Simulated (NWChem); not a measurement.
# G96LYP/6-31G(d)/def2-SVP (Cartesian functions) run of GaCl (SMILES [Cl][Ga]), part 2 of 2

NWChem 7.3.0.

### 3 The doublet anion, same level

The input, clga.nw:

```
start clga
title "ClGa properties"
memory stack 880 mb heap 220 mb global 1100 mb
charge -1
geometry units angstroms noautosym nocenter noautoz
  Cl       0.000000       0.000000       0.000000
  Ga       0.000000       0.000000       2.168600
end
basis
  * library 6-31G* except Ga
  Ga library def2-SVP
end
dft
  xc gill96 lyp
  mult 2
  grid coarse
  convergence energy 1e-08
  iterations 150
  mulliken
  print medium
end
property
  octupole
  dipole
  mulliken
end
task dft property
```

Launch:

```sh
$ nwchem clga.nw > clga.out
```

The log of the run:

```text
Northwest Computational Chemistry Package (NWChem) 7.3.0
             --------------------------------------------------------

           Job information
           ---------------

    nwchem branch   = 7.3.0
    use scalapack   = T
    input           = clga.nw
    prefix          = clga.
    data base       = ./clga.db
    status          = startup
    nproc           =        1

           Memory information
           ------------------

    heap     =     28835834 doubles =      220.0 Mbytes
    stack    =    115343359 doubles =      880.0 Mbytes
    global   =    144179200 doubles =     1100.0 Mbytes (distinct from heap & stack)
    total    =    288358393 doubles =     2200.0 Mbytes
    verify   = yes
    hardfail = no

           Directory information
           ---------------------

  0 permanent = .
  0 scratch   = .

                                NWChem Input Module
                                -------------------

                                  ClGa properties
                                  ---------------

 Scaling coordinates for geometry "geometry" by  1.889725989
 (inverse scale =  0.529177249)

                             Geometry "geometry" -> ""
                             -------------------------

 Output coordinates in angstroms (scale by  1.889725989 to convert to a.u.)

  No.       Tag          Charge          X              Y              Z
 ---- ---------------- ---------- -------------- -------------- --------------
    1 Cl                  17.0000     0.00000000     0.00000000     0.00000000
    2 Ga                  31.0000     0.00000000     0.00000000     2.16860000

      Atomic Mass
      -----------

      Cl                34.968850
      Ga                68.925700

 Effective nuclear repulsion energy (a.u.)     128.5974408479

            Nuclear Dipole moment (a.u.)
            ----------------------------
        X                 Y               Z
 ---------------- ---------------- ----------------
     0.0000000000     0.0000000000   127.0398531439

            XYZ format geometry
            -------------------
     2
 geometry
 Cl                    0.00000000     0.00000000     0.00000000
 Ga                    0.00000000     0.00000000     2.16860000

 ==============================================================================
                                internuclear distances
 ------------------------------------------------------------------------------
       center one      |      center two      | atomic units |  angstroms
 ------------------------------------------------------------------------------
    2 Ga               |   1 Cl               |     4.09806  |     2.16860
 ------------------------------------------------------------------------------
                         number of included internuclear distances:          1
 ==============================================================================

 Summary of "ao basis" -> "" (cartesian)
 ------------------------------------------------------------------------------
       Tag                 Description            Shells   Functions and Types
 ---------------- ------------------------------  ------  ---------------------
 Ga                         def2-SVP                12       35   5s4p3d
 *                           6-31G*                all atoms except Ga

                              NWChem Property Module
                              ----------------------

                                  ClGa properties

  itol2e modified to match energy
  convergence criterion.

                                 NWChem DFT Module
                                 -----------------

                                  ClGa properties

                      Basis "ao basis" -> "ao basis" (cartesian)
                      -----
  [basis functions not shown]

 Summary of "ao basis" -> "ao basis" (cartesian)
 ------------------------------------------------------------------------------
       Tag                 Description            Shells   Functions and Types
 ---------------- ------------------------------  ------  ---------------------
 Ga                         def2-SVP                12       35   5s4p3d
 Cl                          6-31G*                  8       19   4s3p1d

 Summary of "ao basis" -> "ao basis" (cartesian)
 ------------------------------------------------------------------------------
       Tag                 Description            Shells   Functions and Types
 ---------------- ------------------------------  ------  ---------------------
 Ga                         def2-SVP                12       35   5s4p3d
 Cl                          6-31G*                  8       19   4s3p1d

  Caching 1-el integrals

            General Information
            -------------------
          SCF calculation type: DFT
          Wavefunction type:  spin polarized.
          No. of atoms     :     2
          No. of electrons :    49
           Alpha electrons :    25
            Beta electrons :    24
          Charge           :    -1
          Spin multiplicity:     2
          Use of symmetry is: off; symmetry adaption is: off
          Maximum number of iterations: 150
          AO basis - number of functions:    54
                     number of shells:    20
          Convergence on energy requested:  1.00D-08
          Convergence on density requested:  1.00D-05
          Convergence on gradient requested:  5.00D-04

              XC Information
              --------------
                   Gill 1996   Exchange Functional  1.000
              Lee-Yang-Parr Correlation Functional  1.000

[... 11 lines left out ...]
          Spatial weights used:  Erf1
[... 1 line left out ...]
          Convergence Information
[... 1 line left out ...]
          Convergence aids based upon iterative change in
          total energy or number of iterations.
[... 28 lines left out ...]
 Total energy =   -2412.182037
 1-e energy   =   -3650.727504
 2-e energy   =    1109.948026
[... 32 lines left out ...]
   convergence    iter        energy       DeltaE   RMS-Dens  Diis-err    time
[... 13 lines left out ...]
         Total DFT energy =    -2385.105769536749
      One electron energy =    -3586.787081969303
           Coulomb energy =     1176.816278573698
    Exchange-Corr. energy =     -103.732406989082
 Nuclear repulsion energy =      128.597440847939
[... 5 lines left out ...]
                    DFT Final Alpha Molecular Orbital Analysis
[... 384 lines left out ...]
                     DFT Final Beta Molecular Orbital Analysis
[... 425 lines left out ...]
   alpha     11     12     13     14     15     16     17     18     19     20
    beta     11     12     13     14     15     16     17     18     19     20
 overlap   1.000  1.000  1.000  1.000  1.000  1.000  0.997  1.000  1.000  0.997

   alpha     21     22     23     24     25     26     27     28     29     30
    beta     21     22     23     24     26     25     27     28     31     29
 overlap   0.999  1.000  1.000  0.998  1.000  1.000  0.998  0.998  0.999  1.000

   alpha     31     32     33     34     35     36     37     38     39     40
    beta     30     32     34     35     33     36     37     38     39     40
 overlap   1.000  0.987  1.000  0.985  1.000  0.998  1.000  0.998  0.999  0.998

   alpha     41     42     43     44     45     46     47     48     49     50
    beta     42     41     43     44     45     46     48     47     49     50
 overlap   1.000  0.999  0.999  1.000  1.000  1.000  1.000  0.998  1.000  1.000

   alpha     51     52     53     54
    beta     51     52     53     54
 overlap   0.998  1.000  1.000  1.000

     --------------------------
     Expectation value of S2:
     --------------------------
      <S2> =      0.7516 (Exact =     0.7500)

 center of mass
 --------------
 x =   0.00000000 y =   0.00000000 z =   2.71873394

 moments of inertia (a.u.)
 ------------------
         389.606638012119           0.000000000000           0.000000000000
           0.000000000000         389.606638012119           0.000000000000
           0.000000000000           0.000000000000           0.000000000000

     Multipole analysis of the density
     ---------------------------------

     L   x y z        total         alpha         beta         nuclear
     -   - - -        -----         -----         ----         -------
     0   0 0 0     -1.000000    -25.000000    -24.000000     48.000000

     1   1 0 0     -0.000000     -0.000000     -0.000000      0.000000
[... 8 lines of this table left out ...]
     2   0 0 2    -40.882985   -290.776658   -270.723239    520.616912

          -------------
          Dipole Moment
          -------------

 Center of charge (in au) is the expansion point
         X =       0.0000000 Y =       0.0000000 Z =       2.6466636

   Dipole moment        0.3312334411 A.U.
             DMX       -0.0000000220 DMXEFC        0.0000000000
             DMY       -0.0000000126 DMYEFC        0.0000000000
             DMZ       -0.3312334411 DMZEFC        0.0000000000
   -EFC- dipole         0.0000000000 A.U.
   Total dipole         0.3312334411 A.U.

   Dipole moment        0.8419177927 Debye(s)
             DMX       -0.0000000558 DMXEFC        0.0000000000
             DMY       -0.0000000320 DMYEFC        0.0000000000
             DMZ       -0.8419177927 DMZEFC        0.0000000000
   -EFC- dipole         0.0000000000 DEBYE(S)
   Total dipole         0.8419177927 DEBYE(S)

 1 a.u. = 2.541766 Debyes

          ---------------
          Octupole Moment
          ---------------

 Center of charge (in au) is the expansion point
         X =       0.0000000 Y =       0.0000000 Z =       2.6466636

   Third moments in atomic units

   Component  Electronic+nuclear     Point charges             Total
  --------------------------------------------------------------------------
      XXX          -0.0000001043          0.0000000000         -0.0000001043
      YYY          -0.0000000359          0.0000000000         -0.0000000359
      ZZZ          10.0002842414          0.0000000000         10.0002842414
[... 6 lines of this table left out ...]
      XYZ           1.5756829339          0.0000000000          1.5756829339

   Third moments in 10**(-34) esu*cm**3

   Component  Electronic+nuclear     Point charges             Total
  --------------------------------------------------------------------------
      XXX          -0.0000000742          0.0000000000         -0.0000000742
      YYY          -0.0000000256          0.0000000000         -0.0000000256
      ZZZ           7.1170822912          0.0000000000          7.1170822912
[... 6 lines of this table left out ...]
      XYZ           1.1213946358          0.0000000000          1.1213946358

   Octupole moments in atomic units

   Component  Electronic+nuclear     Point charges             Total
  --------------------------------------------------------------------------
      XXX           0.0000001045          0.0000000000          0.0000001045
      YYY           0.0000003233          0.0000000000          0.0000003233
      ZZZ          10.9621030400          0.0000000000         10.9621030400
[... 6 lines of this table left out ...]
      XYZ           3.9392073346          0.0000000000          3.9392073346

   Octupole moments in 10**(-34) esu*cm**3

   Component  Electronic+nuclear     Point charges             Total
  --------------------------------------------------------------------------
      XXX           0.0000000743          0.0000000000          0.0000000743
      YYY           0.0000002301          0.0000000000          0.0000002301
      ZZZ           7.8015971884          0.0000000000          7.8015971884
[... 6 lines of this table left out ...]
      XYZ           2.8034865896          0.0000000000          2.8034865896

 1 a.u. = 0.711688 10**(-34) esu*cm**3

          ----------------------------
          Mulliken population analysis
          ----------------------------

 Alpha Spin S,P,D,... shell population
 --------------------------------
    Atom          S        P        D
 --------------------------------------------------------------------------------------
     1 Cl     3.00133   5.74666  -0.02509
     2 Ga     3.74630   7.24642   5.28438

          ----- Alpha Spin gross population on atoms ----

              1  Cl  17.0     8.72291
              2  Ga  31.0    16.27709

 Beta Spin  S,P,D,... shell population
 --------------------------------
    Atom          S        P        D
 --------------------------------------------------------------------------------------
     1 Cl     3.00445   5.73353  -0.02848
     2 Ga     3.73908   6.27344   5.27799

          ----- Beta Spin  gross population on atoms ----

              1  Cl  17.0     8.70950
              2  Ga  31.0    15.29050

 Total      S,P,D,... shell population
 --------------------------------
    Atom          S        P        D
 --------------------------------------------------------------------------------------
     1 Cl     6.00578  11.48019  -0.05357
     2 Ga     7.48538  13.51985  10.56237

          ----- Total      gross population on atoms ----

              1  Cl  17.0    17.43240
              2  Ga  31.0    31.56760

          ----- Atomic spin population -----

              1  Cl  17.0     0.01341
              2  Ga  31.0     0.98659

          ----- Bond indices -----
  1- 1   0.00000  1- 2   0.77907
  2- 1   0.77907  2- 2   0.00000

 Large bond indices
 ------------------
  1   Cl-  2   Ga   0.77907

                                                                Free electrons             Valency
                              Number of         Sum of          + Bond indices         - Bond indices
                Valency     Free electrons    Bond indices     =Mulliken charge     = Net spin population
     1  Cl      0.78097       16.65333          0.77907          17.43240                 0.00190
     2  Ga      1.72721       30.78853          0.77907          31.56760                 0.94814

 Task  times  cpu:       17.6s     wall:       17.6s
 Total times  cpu:       17.6s     wall:       17.6s
```

Run time: 18 s. Hardware: 1 thread of Intel Xeon 6975P-C (Granite Rapids), shared host; peak memory 0.11 GiB.

Atomic charges (e):

```csv
atom,Mulliken,Löwdin
Cl1,-0.432,-0.290
Ga2,-0.568,-0.710
```

### 4 Outcome

This closing draws on all 2 parts.

At G96LYP/6-31G*/def2-SVP (Cartesian functions):

| quantity | value |
| --- | --- |
| singlet GaCl: total energy | -2385.12531 Eh |
| singlet GaCl: dipole moment | 1.97 D |
| singlet GaCl: HOMO energy | -6.31 eV |
| singlet GaCl: LUMO energy | -2.14 eV |
| singlet GaCl: HOMO–LUMO gap | 4.17 eV |
| doublet anion: total energy | -2385.10577 Eh |
| doublet anion: HOMO energy (highest over α and β) | 3.28 eV |
| doublet anion: LUMO energy (lowest over α and β) | 3.43 eV |
| doublet anion: ⟨S²⟩ | 0.752 |
| vertical electron affinity (to the doublet anion) | -0.532 eV |

In words: The anion lies 0.53 eV (12.3 kcal/mol) above the neutral: the electron isn't bound at this level, and such a value depends on the basis. Without diffuse functions anions come out too high. The HOMO (doublet anion) lies at positive energy, 3.28 eV; only total energies tell whether the electron is bound.
